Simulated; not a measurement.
# PdSO: the cost of one run

Program: an electronic-structure code. Level of theory: DFT PBE+D3(BJ), scalar-relativistic, plane waves, PAW. These are calculated values, not measurements.

## (1) Starting point

Symmetry: P3m1, No. 156, trigonal system. The conventional cell has a = 2.899 Å, b = 2.899 Å, c = 32.000 Å, α = 90.00°, β = 90.00°, γ = 120.00°. Around Pd (site symmetry 3m) lie 3 S at 2.16 Å and 3 O at 2.16 Å. O (site symmetry 3m) has 3 Pd at 2.16 Å as nearest neighbours. Around S (site symmetry 3m) lie 3 Pd at 2.16 Å.

Coordinates:

```
CELL_PARAMETERS angstrom
2.89921 0.00000 0.00000
-1.44960 2.51079 0.00000
0.00000 0.00000 32.00000
ATOMIC_POSITIONS crystal
Pd 0.00000 0.00000 0.50000
O 0.33333 0.66667 0.54253
S 0.33333 0.66667 0.45747
```

## (7) The grid

Atoms count from 1 in the order of the input.

The upper layer of a bilayer is slid over the lower one; relaxed at each slide: the heights of all atoms; the origin of the map has O5 above O2.

- slide of the upper layer along the first cell vector, from O5 above O2: 6 values from 0.000 to 0.833, periodic
- slide of the upper layer along the second cell vector, from O5 above O2: 6 values from 0.000 to 0.833, periodic

Relaxed at each point: the heights of all atoms. Points are written as (first, second).

The two vectors of the plane (Å): (3.896, 0.000, 0.000); (-1.948, 3.374, 0.000).

(The set-up runs are not shown.)

## (8) The run at (0/6, 0/6) of the map's two axes

input.yaml reads:

```yaml
crystal:
  lattice:
    - [3.8963887995, 0.0, 0.0]
    - [-1.9481943998, 3.3743716833, 0.0]
    - [0.0, 0.0, 20.7454362124]
  atoms:
    - { symbol: Pd, position: [0.0, 0.0, 0.2487209983] }
    - { symbol: O, position: [0.3333333333, 0.6666666667, 0.2951356647] }
    - { symbol: S, position: [0.3333333333, 0.6666666667, 0.2169151785] }
    - { symbol: Pd, position: [0.0, 0.0, 0.4765197755] }
    - { symbol: O, position: [0.3333333333, 0.6666666667, 0.4301051091] }
    - { symbol: S, position: [0.3333333333, 0.6666666667, 0.5083255953] }
basis:
  ecutwfc: 420
kpoints:
  mp_grid: { grid: [9, 9, 1] }
hamiltonian:
  xc: pbe
  dispersion: d3bj
scf:
  occupations: { method: gaussian, width: 0.1 }
output:
  forces: true
  eigenvalues: true
relax:
  adjacent_minimum: "off"
  f_tol: 0.003
  max_steps: 20
  constraints: [{ site: 2 }, { sites: [0, 1, 3, 4, 5], fix: xy }]
efield:
  axis: 3
  dipole_correction: true
  ramp_width: 0.04
```

On the command line:

```
$ dft run input.yaml --threads 1 --pin off --max-ram 3072MiB --backend cpu --events-out ev --progress --plain --runs-dir out
```

What time and memory should one allow on 1 thread of AMD EPYC 9R45 (Zen 5), shared host?

About 14 s, with a peak of 0.54 GiB.
